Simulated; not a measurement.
# C4F2 sheet: levels of theory, part 2 of 2

Aim: for C4F2 sheet, compare levels of theory; the runs are relaxing cell and atoms and single point.

DFT PBE, scalar-relativistic, plane waves, PAW, and further levels as typed in the inputs.

## (3) Single point

It takes the final geometry of step 2.

Contents of input.yaml:

```yaml
crystal:
  lattice:
    - [2.5596856133, 0.0, 0.0]
    - [-1.2798428066, 2.2167527668, 0.0]
    - [0.0, 0.0, 21.29]
  atoms:
    - { symbol: F, position: [0.0, 0.0, 0.3749958823] }
    - { symbol: C, position: [0.0, 0.0, 0.4392152145] }
    - { symbol: C, position: [0.3333333333, 0.6666666667, 0.4631515976] }
    - { symbol: C, position: [0.3333333333, 0.6666666667, 0.5368484024] }
    - { symbol: C, position: [0.0, 0.0, 0.5607847855] }
    - { symbol: F, position: [0.0, 0.0, 0.6250041177] }
scf:
  occupations: { method: fixed }
  n_extra_bands: 4
output:
  eigenvalues: true
kpoints:
  mp_grid: { grid: [12, 12, 1] }
efield:
  axis: 3
  dipole_correction: true
hamiltonian:
  xc: pbe
```

Command:

```console
$ dft run input.yaml --threads 2 --pin off --max-ram 6144MiB --backend cpu --events-out ev --progress --plain --runs-dir out
```

What it wrote, shortened:

```text
Warning: RAYON_NUM_THREADS=2 ignored (pool sized by the plan → 2); use --threads N
scf.n_extra_bands = 4 over 15 filled bands (N_el = 30.0): the run solves 19 bands
[...]
Pseudopotentials: kind: paw
Pseudopotential: F, paw, valence charge 7, recommended cutoff 420 eV (normal), F.paw
Pseudopotential: C, paw, valence charge 4, recommended cutoff 420 eV (normal), C.paw
Functional definition: PBE
[...]
Crystal: 6 atoms, lattice volume = 120.804 Å³
Basis set: ecut = 420 eV, 2405 PW (Γ)
Bands: 19, of which v1, the nominal top of the filled ones, is band 15 counted from 1 (14 counted from 0)
Symmetry: 6 space group operations
k-points: 19 of 144 (time reversal used)
[...]
SCF iter   1: F=—  HF=-2617.898781 eV  |F-HF|=—  |Δ(HF+E_count)|=         —  Δρ=5.09e-3  dr2=2.34e-2  ethr=1.77e-3  p=0.000 e·Å  D=5.62e-14 V/Å  ΔV_dip=-0.00 eV  dr2_dipole=1.26e-8  V_vac-E_F(+/−)=7.28/7.28 eV  ⟨swp⟩=5.5  Hψ=1973  notcnv=0  defer=33
[...]
SCF converged after 8 iterations
Stability not checked: this state was not tested for a lower state beside it, because the mixer in use, unlike msr1, does not test its closes by its own steps (another_mixer; see scf.mixing.algorithm and scf.lower_state_search)
Free energy (F): -2617.893883 eV
[...]
E sigma→0 (E₀):  -2617.893883 eV
Fermi energy:    -2.093592 eV
Dipole field:    D = 0.000002 V/Å  (p = 0.000001 e·Å, saw-weighted, corrected)
Work function:   Φ+ = 7.5892 eV   Φ− = 7.5891 eV
Levels:          The Fermi level and band energies are counted from a zero that moves with the ramp; work functions are not
[...]
--- Band table (eV; the first three rows and the last of 19) ---
  k-point 0: bands = ["-27.7019", "-27.6602", "-21.6334", "-18.3275", "-12.3737", "-9.7465", "-6.4969", "-6.1139", "-6.1139", "-5.8160", "-5.8160", "-3.4745", "-3.4745", "-2.0936", "-2.0936", "2.0009", "3.8322", "4.0840", "4.0840"]
[...]
```

Run time: 1.5 s. Hardware: 2 threads of Intel Xeon 6975P-C (Granite Rapids), shared host; peak memory 0.36 GiB.

## (4) Single point: LDA

It takes the final geometry of step 2.

Changes to input.yaml since step 3:

```diff
@@ -23,2 +23,2 @@
 hamiltonian:
-  xc: pbe
+  xc: lda
```

Command:

```console
$ dft run input.yaml --threads 2 --pin off --max-ram 6144MiB --backend cpu --events-out ev --progress --plain --runs-dir out
```

What it wrote, shortened:

```text
Warning: RAYON_NUM_THREADS=2 ignored (pool sized by the plan → 2); use --threads N
scf.n_extra_bands = 4 over 15 filled bands (N_el = 30.0): the run solves 19 bands
[...]
Pseudopotentials: kind: paw
Pseudopotential: F, paw, valence charge 7, recommended cutoff 420 eV (normal), F.paw
Pseudopotential: C, paw, valence charge 4, recommended cutoff 420 eV (normal), C.paw
Functional definition: SPW92
[...]
Crystal: 6 atoms, lattice volume = 120.804 Å³
Basis set: ecut = 420 eV, 2405 PW (Γ)
Bands: 19, of which v1, the nominal top of the filled ones, is band 15 counted from 1 (14 counted from 0)
Symmetry: 6 space group operations
k-points: 19 of 144 (time reversal used)
[...]
SCF iter   1: F=—  HF=-2557.378129 eV  |F-HF|=—  |Δ(HF+E_count)|=         —  Δρ=6.97e-3  dr2=3.74e-2  ethr=1.77e-3  p=0.000 e·Å  D=5.62e-14 V/Å  ΔV_dip=-0.00 eV  dr2_dipole=1.19e-8  V_vac-E_F(+/−)=7.45/7.45 eV  ⟨swp⟩=5.6  Hψ=1983  notcnv=0  defer=33
[...]
SCF converged after 8 iterations
Stability not checked: this state was not tested for a lower state beside it, because the mixer in use, unlike msr1, does not test its closes by its own steps (another_mixer; see scf.mixing.algorithm and scf.lower_state_search)
Free energy (F): -2557.365894 eV
[...]
E sigma→0 (E₀):  -2557.365894 eV
Fermi energy:    -2.417445 eV
Dipole field:    D = -0.000024 V/Å  (p = -0.000016 e·Å, saw-weighted, corrected)
Work function:   Φ+ = 7.9410 eV   Φ− = 7.9404 eV
Levels:          The Fermi level and band energies are counted from a zero that moves with the ramp; work functions are not
[...]
--- Band table (eV; the first three rows and the last of 19) ---
  k-point 0: bands = ["-27.7641", "-27.7195", "-21.7986", "-18.4314", "-12.6683", "-10.0956", "-6.8666", "-6.4433", "-6.4433", "-6.1456", "-6.1456", "-3.7936", "-3.7936", "-2.4174", "-2.4174", "1.5491", "3.4866", "3.6818", "3.6818"]
[...]
```

It took 1.7 s on 2 threads of Intel Xeon 6975P-C (Granite Rapids), shared host; peak memory 0.36 GiB.

## (5) Single point: r2SCAN

It takes the final geometry of step 2.

Changes to input.yaml since step 4:

```diff
@@ -17,2 +17,6 @@
   eigenvalues: true
+  write_density: true
+  write_potential: true
+  elf: true
+  volumetric_format: npy
 kpoints:
@@ -23,2 +27,2 @@
 hamiltonian:
-  xc: lda
+  xc: r2scan
```

Command:

```console
$ dft run input.yaml --threads 2 --pin off --max-ram 6144MiB --backend cpu --events-out ev --progress --plain --runs-dir out
```

What it wrote:

```text
Warning: RAYON_NUM_THREADS=2 ignored (pool sized by the plan → 2); use --threads N
scf.n_extra_bands = 4 over 15 filled bands (N_el = 30.0): the run solves 19 bands
Engine: dft, x86_64-unknown-linux-gnu
Pseudopotentials: kind: paw
Pseudopotential: F, paw, valence charge 7, recommended cutoff 500 eV (meta_gga), F.paw
Pseudopotential: C, paw, valence charge 4, recommended cutoff 500 eV (meta_gga), C.paw
Functional definition: r2SCAN
  parameter k0 = 0.174
  parameter k1 = 0.065
  parameter a1 = 4.9479
  exchange = r2scan_x(k0 = k0, k1 = k1, a1 = a1)
  correlation = r2scan_c
Crystal: 6 atoms, lattice volume = 120.804 Å³
Basis set: ecut = 500 eV, 3101 PW (Γ), exchange–correlation on 80×80×640 points (64 copies of the dense FFT grid, shifted against one another)
Bands: 19, of which v1, the nominal top of the filled ones, is band 15 counted from 1 (14 counted from 0)
Symmetry: 6 space group operations
k-points: 19 of 144 (time reversal used)
Non-local potential: F, projectors of the file, l = 0: 2, l = 1: 2, l = 2: 1
Non-local potential: C, projectors of the file, l = 0: 2, l = 1: 2, l = 2: 1
PAW form: soft (Blöchl's): semilocal exchange-correlation on the pseudo side does not see the compensation charge
PAW frozen core: F, regenerated for the run's functional (the file was generated under x = pbe(κ = 0.804, μ = 0.2195149727645171), c = pbe(β = 0.06672455060314922))
PAW frozen core: C, regenerated for the run's functional (the file was generated under x = pbe(κ = 0.804, μ = 0.2195149727645171), c = pbe(β = 0.06672455060314922))
PAW one-centre angular grid: F, 302 points (default); XC on 160 Gauss nodes
PAW one-centre angular grid: C, 302 points (default); XC on 239 of its mesh's 2573 points in the sphere
Initial density: superposition of atomic densities (neutral atoms: chi_scale 0, normalization atom), corrected by the library's trained network
Initial wavefunctions: pseudopotential atomic-orbital guess
Functional: x = r2scan, c = r2scan; τ floored in thin density (d = 2e-4 eV/Å³)
SCF iter   1: F=—  HF=-2623.664370 eV  |F-HF|=—  |Δ(HF+E_count)|=         —  Δρ=9.48e-3  dr2=1.08e-1  dr2_τ=7.75e-1  ethr=1.77e-3  p=0.000 e·Å  D=9.32e-14 V/Å  ΔV_dip=-0.00 eV  dr2_dipole=1.40e-7  V_vac-E_F(+/−)=7.39/7.39 eV  ⟨swp⟩=5.6  Hψ=2002  notcnv=0  defer=33
efield: sawtooth ramp at fractional position 0.9500 (placed from the atoms, in the widest stretch of the axis that holds none; the zero of the levels goes with the place), width 0.1000; the density the first Hamiltonian is built on has a dipole p = 0.000 e·Å; the dipole correction subtracts the counter field D = 9.32e-14 V/Å, which shifts the + side's vacuum level by -0.00 eV against the − side's; the planar-averaged density in the ramp window peaks in size at 1.1e-5 e/Å³
preconditioner: auto → none  [insulator: Δε(μ)=4.428 eV  Ē_g=18.144 eV  n_scr=14 (ndim 8)  ℏωp=18.5 eV  f_vac=0.635  ε∞_Penn≈2.0]
SCF iter   2: F=—  HF=-2623.795784 eV  |F-HF|=—  |Δ(HF+E_count)|=   1.31e-1  Δρ=7.33e-3  dr2=7.13e-2  dr2_τ=4.81e-3  ethr=3.59e-4  p=0.000 e·Å  D=3.24e-4 V/Å  ΔV_dip=-0.01 eV  dr2_dipole=8.60e-7  V_vac-E_F(+/−)=8.07/8.08 eV  ⟨swp⟩=3.5  Hψ=900  notcnv=0  defer=38  κ⁻¹=1.0e0(r=1)
SCF iter   3: F=—  HF=-2623.785371 eV  |F-HF|=—  |Δ(HF+E_count)|=   1.04e-2  Δρ=3.37e-3  dr2=2.08e-2  dr2_τ=1.07e-3  ethr=2.38e-4  p=-0.000 e·Å  D=-3.06e-4 V/Å  ΔV_dip=0.01 eV  dr2_dipole=8.11e-7  V_vac-E_F(+/−)=7.65/7.65 eV  ⟨swp⟩=4.0  Hψ=831  notcnv=0  defer=38  κ⁻¹=1.1e-1(r=2)
SCF iter   4: F=—  HF=-2623.780771 eV  |F-HF|=—  |Δ(HF+E_count)|=   4.60e-3  Δρ=1.19e-3  dr2=5.44e-4  dr2_τ=7.03e-5  ethr=6.92e-5  p=0.000 e·Å  D=1.55e-4 V/Å  ΔV_dip=-0.00 eV  dr2_dipole=1.95e-7  V_vac-E_F(+/−)=7.84/7.84 eV  ⟨swp⟩=2.9  Hψ=675  notcnv=0  defer=38  κ⁻¹=6.9e-4(r=3)
SCF iter   5: F=—  HF=-2623.781067 eV  |F-HF|=—  |Δ(HF+E_count)|=   2.96e-4  Δρ=2.94e-4  dr2=5.31e-5  dr2_τ=8.84e-6  ethr=1.81e-6  p=-0.000 e·Å  D=-4.89e-4 V/Å  ΔV_dip=0.01 eV  dr2_dipole=2.06e-6  V_vac-E_F(+/−)=7.88/7.87 eV  ⟨swp⟩=2.5  Hψ=722  notcnv=0  defer=38  κ⁻¹=1.5e-4(r=4)
SCF iter   6: F=—  HF=-2623.781072 eV  |F-HF|=—  |Δ(HF+E_count)|=   5.46e-6  Δρ=1.11e-4  dr2=1.04e-5  dr2_τ=7.52e-7  ethr=1.77e-7  p=0.000 e·Å  D=3.92e-4 V/Å  ΔV_dip=-0.01 eV  dr2_dipole=1.29e-6  V_vac-E_F(+/−)=7.87/7.88 eV  ⟨swp⟩=2.1  Hψ=578  notcnv=0  defer=36  κ⁻¹=1.5e-5(r=5)
SCF iter   7: F=—  HF=-2623.781073 eV  |F-HF|=—  |Δ(HF+E_count)|=   8.86e-7  Δρ=5.50e-5  dr2=3.57e-6  dr2_τ=2.21e-7  ethr=3.46e-8  p=-0.000 e·Å  D=-2.86e-4 V/Å  ΔV_dip=0.01 eV  dr2_dipole=6.80e-7  V_vac-E_F(+/−)=7.87/7.87 eV  ⟨swp⟩=2.1  Hψ=558  notcnv=0  defer=36  κ⁻¹=3.7e-6(r=6)
SCF iter   8: F=—  HF=-2623.781074 eV  |F-HF|=—  |Δ(HF+E_count)|=   8.58e-7  Δρ=2.04e-5  dr2=4.02e-7  dr2_τ=2.35e-8  ethr=1.19e-8  p=0.000 e·Å  D=1.11e-5 V/Å  ΔV_dip=-0.00 eV  dr2_dipole=1.19e-9  V_vac-E_F(+/−)=7.87/7.87 eV  ⟨swp⟩=2.6  Hψ=637  notcnv=0  defer=36  κ⁻¹=3.6e-7(r=7)
SCF iter   9: F=-2623.781074 eV  HF=-2623.781074 eV  |F-HF|=1.29e-8  |Δ(HF+E_count)|=   6.57e-8  Δρ=3.57e-6  dr2=3.60e-9  dr2_τ=8.40e-10  ethr=3.33e-10  p=-0.000 e·Å  D=-7.27e-7 V/Å  ΔV_dip=0.00 eV  dr2_dipole=8.36e-12  V_vac-E_F(+/−)=7.87/7.87 eV  ⟨swp⟩=10.4  Hψ=1580  notcnv=0
SCF 1 converged in 9 iterations: F = -2623.781074 eV  dr2 = 3.60e-9
WARN: The output density's exchange-correlation potential varies sharply where the density is thin. Do not read a vacuum level from v_tot or v_xc, or from such a field of the output density. On a cell that repeats whose density bears no net charge and no dipole along the vacuum's axis use v_es (v_loc + v_h of the components); under efield.dipole_correction with no amplitude use v_es + v_field, which holds any external_charges[].barrier, or the levels of the report's work_function block, which leave it out; under a non-zero efield.amplitude the vacuum is tilted and has no level; on a cell that repeats and bears such a dipole with no correction it is tilted too, and efield.dipole_correction with no amplitude gives each side of its ramp a level where efield: is served; in a cell that repeats whose density bears a net charge (total_charge, or a fill off its count) it is curved and has none; of a slab under crystal.periodic whose density bears no net charge use v_es, which has a level on each side, short of where the two are joined; of another it falls or rises all the way out and has none; of a slab beside external_charges read slab_vacuum_level instead, which it has where they leave it neutral. The grid or the basis barely resolves most such structure, and the values can differ between equally converged runs; as a rule a tighter scf.convergence.dr2_threshold does not remove it. Where the density itself ripples (under the LDA too) a higher basis.ecutwfc lessens it. The files hold the spikes' plane waves up to the density's cutoff. Files: v_tot_of_output_density and the like, and their columns of v_z.tsv (output.write_potential); v_xc_of_output_density and the like, and their columns of v_comp_z.tsv (output.write_potential_components). Measured: with its Gaussian average of σ = 0.25 Å subtracted twice, the exchange-correlation potential is over 0.1 eV at 4007 of the grid points where the equally averaged density (valence and model cores) is under 1e-3 e/Å³, and 0.501 eV at the most among them, at an averaged density of 9.7e-9 e/Å³. The input density's (outcome.potential() and, of a run that writes arrays, v_tot and v_xc) is over 0.1 eV, so measured, at 440 points of its own thin density, 0.345 eV at the most. See output.write_potential in the manual, Limitations
SCF converged after 9 iterations
Stability not checked: this state was not tested for a lower state beside it, because the mixer in use, unlike msr1, does not test its closes by its own steps (another_mixer; see scf.mixing.algorithm and scf.lower_state_search)
Free energy (F): -2623.781074 eV
Harris-Foulkes:  -2623.781074 eV  (|F-HF|=1.29e-8)
Internal energy: -2623.781074 eV  (E = F + TS)
E sigma→0 (E₀):  -2623.781074 eV
Fermi energy:    -2.356782 eV
Dipole field:    D = 0.000004 V/Å  (p = 0.000003 e·Å, saw-weighted, corrected)
Work function:   Φ+ = 7.8719 eV   Φ− = 7.8720 eV
Levels:          The Fermi level and band energies are counted from a zero that moves with the ramp; work functions are not
--- Per-component energies (eV) ---
  E_band       = -374.985130
  E_kinetic    = 776.801634
  E_local      = -24376.866847  (includes V_loc(G=0)·N_el)
  E_nonlocal   = 249.631791
  E_hartree    = 11800.414451
  E_xc         = -346.594298
  E_vxc        = -492.615555  (∫ρ·V_xc dr)
  E_paw        = -808.053071  (= ΣΔE_a)
  E_vpaw       = -163.872398  (= ΣTr[D̂ρ^β])
  E_aug_tail   = 0.002059  (compensation charges beyond the density's cutoff)
  E_vtau       = 31.108192  (kinetic-family band-sum trace: ∫τ·v_τ [+ j·A + Jᵃ·Aᵃ] dr)
  E_efield     = 0.000000  (sawtooth field / dipole correction)
  E_vefield    = 0.000000  (∫n·V_field dr)
  E_ewald      = 10081.045085
  E_core_change = -0.161878  (= ΣΔE_core)
  E_smearing   = -0.000000  (= −TS)
  E_closure    = 0.000000  (closes the sum)
  Σ components = -2623.781074   (vs F -2623.781074, Δ=0.00e0)
--- Band table (eV; the first three rows and the last of 19) ---
  k-point 0: bands = ["-29.3964", "-29.3559", "-22.9491", "-19.5609", "-13.1009", "-10.3301", "-6.8999", "-6.6710", "-6.6710", "-6.4029", "-6.4029", "-3.8713", "-3.8713", "-2.3568", "-2.3568", "2.1516", "4.0418", "4.2221", "4.2221"]
  k-point 1: bands = ["-29.3363", "-29.2983", "-22.7958", "-19.4265", "-13.0067", "-10.3059", "-7.4077", "-6.8333", "-6.7493", "-6.7048", "-6.5060", "-4.3895", "-4.0708", "-2.9697", "-2.5980", "2.5008", "3.9726", "4.7149", "4.7306"]
  k-point 2: bands = ["-29.1690", "-29.1379", "-22.3371", "-19.0250", "-12.7458", "-10.2765", "-8.7109", "-7.6717", "-7.2790", "-7.1711", "-6.7921", "-5.1319", "-4.4827", "-4.2771", "-3.1341", "3.1824", "3.5519", "5.7840", "5.9025"]
  k-point 18: bands = ["-28.3091", "-28.3054", "-17.0703", "-15.8166", "-13.9876", "-13.9578", "-12.8652", "-11.2335", "-10.1263", "-9.4509", "-8.8189", "-7.2114", "-6.8707", "-6.4027", "-5.4152", "5.3850", "5.4004", "8.2787", "8.4051"]
```

Wall time 4.8 s (2 threads of Intel Xeon 6975P-C (Granite Rapids), shared host); peak memory 0.58 GiB.

Density in a lattice plane of the grid's cell (edges 2.56 and 21.29 Å, at 1.000 of the third edge), which holds F and C.

Values in e/Å³, 12 rows by 6 columns:
```
0.00 0.00 0.00 0.00 0.00 0.00
0.00 0.00 0.00 0.00 0.00 0.00
0.00 0.00 0.00 0.00 0.00 0.00
0.35 0.20 0.06 0.02 0.06 0.20
1.75 1.04 0.35 0.18 0.35 1.04
0.15 0.19 0.29 0.37 0.29 0.19
1.75 1.04 0.35 0.18 0.35 1.04
0.35 0.20 0.06 0.02 0.06 0.20
0.00 0.00 0.00 0.00 0.00 0.00
0.00 0.00 0.00 0.00 0.00 0.00
0.00 0.00 0.00 0.00 0.00 0.00
0.00 0.00 0.00 0.00 0.00 0.00
```
Columns run along the first of these edges and rows up along the second, over one cell in 6 and 12 even steps from the bottom left corner. Atoms in the plane (fractional): F at (1.00, 0.37), C at (1.00, 0.44), C at (1.00, 0.56), F at (1.00, 0.63).

ELF in the same plane.

Ten even steps from ' ' (0.00) to '@' (0.81):
```
            
            
            
            
            
            
@@@@++  ++@@
@@%%::  ::%%
..%%@@##@@%%
    --++--  
..%%@@##@@%%
@@%%::  ::%%
@@@@++  ++@@
            
            
            
            
            
            
            
```
Columns run along the first of these edges and rows up along the second, over one cell in 6 and 20 even steps from the bottom left corner. Atoms in the plane (fractional): F at (1.00, 0.37), C at (1.00, 0.44), C at (1.00, 0.56), F at (1.00, 0.63).

Both are smooth fields of the valence electrons: close to the nuclei they are not physical.

Outside the cores ELF peaks at 0.95 on the C–C line, 0.7 Å from C; 0.86 beside F, off the lines to its neighbours, 0.6 Å from F; 0.81 on the C–F line, 0.6 Å from C.

## (6) Single point: HSE06, mesh 6×6×1

It takes the final geometry of step 2.

Changes to input.yaml since step 5:

```diff
@@ -17,8 +17,4 @@
   eigenvalues: true
-  write_density: true
-  write_potential: true
-  elf: true
-  volumetric_format: npy
 kpoints:
-  mp_grid: { grid: [12, 12, 1] }
+  mp_grid: { grid: [6, 6, 1] }
 efield:
@@ -27,2 +23,2 @@
 hamiltonian:
-  xc: r2scan
+  xc: hse06
```

Command:

```console
$ dft run input.yaml --threads 2 --pin off --max-ram 6144MiB --backend cpu --events-out ev --progress --plain --runs-dir out
```

What it wrote, shortened:

```text
Warning: RAYON_NUM_THREADS=2 ignored (pool sized by the plan → 2); use --threads N
scf.n_extra_bands = 4 over 15 filled bands (N_el = 30.0): the run solves 19 bands
[...]
Pseudopotentials: kind: paw
Pseudopotential: F, paw, valence charge 7, recommended cutoff 420 eV (normal), F.paw
Pseudopotential: C, paw, valence charge 4, recommended cutoff 420 eV (normal), C.paw
Functional definition: HSE06
[...]
davidson cushion auto → on  (no smearing: the cushion is to keep the highest requested band from converging to the state above it; pin scf.eigensolver.cushion to override)
Crystal: 6 atoms, lattice volume = 120.804 Å³
Basis set: ecut = 420 eV, 2405 PW (Γ)
Bands: 19, of which v1, the nominal top of the filled ones, is band 15 counted from 1 (14 counted from 0)
Symmetry: 6 space group operations
k-points: 7 of 36 (time reversal used)
[...]
hybrid SCF converged: 2 outer / 11 inner (+3 warm-up), last move |dexx| = 4.48e-7 eV, tail = 6.80e-8 eV
Stability not checked: this state was not tested for a lower state beside it, because the functional holds exact exchange (a hybrid, or Hartree-Fock), whose exchange loop this test does not read (fock_operator; see scf.lower_state_search)
Free energy (F): -2617.678438 eV
Frozen-core exchange: fock
[...]
E sigma→0 (E₀):  -2617.678438 eV
Fermi energy:    -3.129051 eV
Dipole field:    D = 0.000037 V/Å  (p = 0.000025 e·Å, saw-weighted, corrected)
Work function:   Φ+ = 8.6698 eV   Φ− = 8.6705 eV
Levels:          The Fermi level and band energies are counted from a zero that moves with the ramp; work functions are not
[...]
--- Band table (eV; the first three rows and the last of 7) ---
  k-point 0: bands = ["-31.0517", "-31.0100", "-24.4176", "-20.8872", "-14.2760", "-11.3968", "-7.8087", "-7.8087", "-7.7186", "-7.5962", "-7.5962", "-4.7294", "-4.7294", "-3.1291", "-3.1291", "2.5592", "4.3972", "4.6553", "4.6553"]
[...]
```

Wall time 12 s (2 threads of Intel Xeon 6975P-C (Granite Rapids), shared host); peak memory 1.1 GiB.

## (7) Single point: PBE0

It takes the final geometry of step 2.

Changes to input.yaml since step 6:

```diff
@@ -23,2 +23,2 @@
 hamiltonian:
-  xc: hse06
+  xc: pbe0
```

Command:

```console
$ dft run input.yaml --threads 2 --pin off --max-ram 6144MiB --backend cpu --events-out ev --progress --plain --runs-dir out
```

What it wrote, shortened:

```text
Warning: RAYON_NUM_THREADS=2 ignored (pool sized by the plan → 2); use --threads N
scf.n_extra_bands = 4 over 15 filled bands (N_el = 30.0): the run solves 19 bands
[...]
Pseudopotentials: kind: paw
Pseudopotential: F, paw, valence charge 7, recommended cutoff 420 eV (normal), F.paw
Pseudopotential: C, paw, valence charge 4, recommended cutoff 420 eV (normal), C.paw
Functional definition: PBE0
[...]
davidson cushion auto → on  (no smearing: the cushion is to keep the highest requested band from converging to the state above it; pin scf.eigensolver.cushion to override)
Crystal: 6 atoms, lattice volume = 120.804 Å³
Basis set: ecut = 420 eV, 2405 PW (Γ)
Bands: 19, of which v1, the nominal top of the filled ones, is band 15 counted from 1 (14 counted from 0)
Symmetry: 6 space group operations
k-points: 7 of 36 (time reversal used)
[...]
hybrid SCF converged: 2 outer / 11 inner (+3 warm-up), last move |dexx| = 8.44e-7 eV, tail = 7.32e-8 eV
Stability not checked: this state was not tested for a lower state beside it, because the functional holds exact exchange (a hybrid, or Hartree-Fock), whose exchange loop this test does not read (fock_operator; see scf.lower_state_search)
Free energy (F): -2618.112009 eV
Frozen-core exchange: fock
[...]
E sigma→0 (E₀):  -2618.112009 eV
Fermi energy:    -3.524928 eV
Dipole field:    D = 0.000107 V/Å  (p = 0.000071 e·Å, saw-weighted, corrected)
Work function:   Φ+ = 9.0673 eV   Φ− = 9.0695 eV
Levels:          The Fermi level and band energies are counted from a zero that moves with the ramp; work functions are not
[...]
--- Band table (eV; the first three rows and the last of 7) ---
  k-point 0: bands = ["-31.4738", "-31.4318", "-24.8530", "-21.3201", "-14.7038", "-11.8162", "-8.2202", "-8.2202", "-8.1240", "-8.0086", "-8.0086", "-5.1306", "-5.1306", "-3.5249", "-3.5249", "2.9239", "4.7616", "5.0272", "5.0272"]
[...]
```

Wall time 11 s (2 threads of Intel Xeon 6975P-C (Granite Rapids), shared host); peak memory 1 GiB.

## (8) Results

This closing draws on all 2 parts.

| step | level | k mesh | energy (eV) | gap on the mesh (eV) | time |
| --- | --- | --- | --- | --- | --- |
| 2 | PBE | 12×12×1 | -2617.894 | 4.09 | 12 s |
| 3 | PBE | 12×12×1 | -2617.894 | 4.09 | 1.5 s |
| 4 | LDA | 12×12×1 | -2557.366 | 3.97 | 1.7 s |
| 5 | r2SCAN | 12×12×1 | -2623.781 | 4.51 | 4.8 s |
| 6 | HSE06 | 6×6×1 | -2617.678 | 5.69 | 12 s |
| 7 | PBE0 | 6×6×1 | -2618.112 | 6.45 | 11 s |

Totals of different systems or levels have different zeros; only balanced differences at one level mean anything.

The rows set the runs side by side; convergence of the settings was not tested in this session.
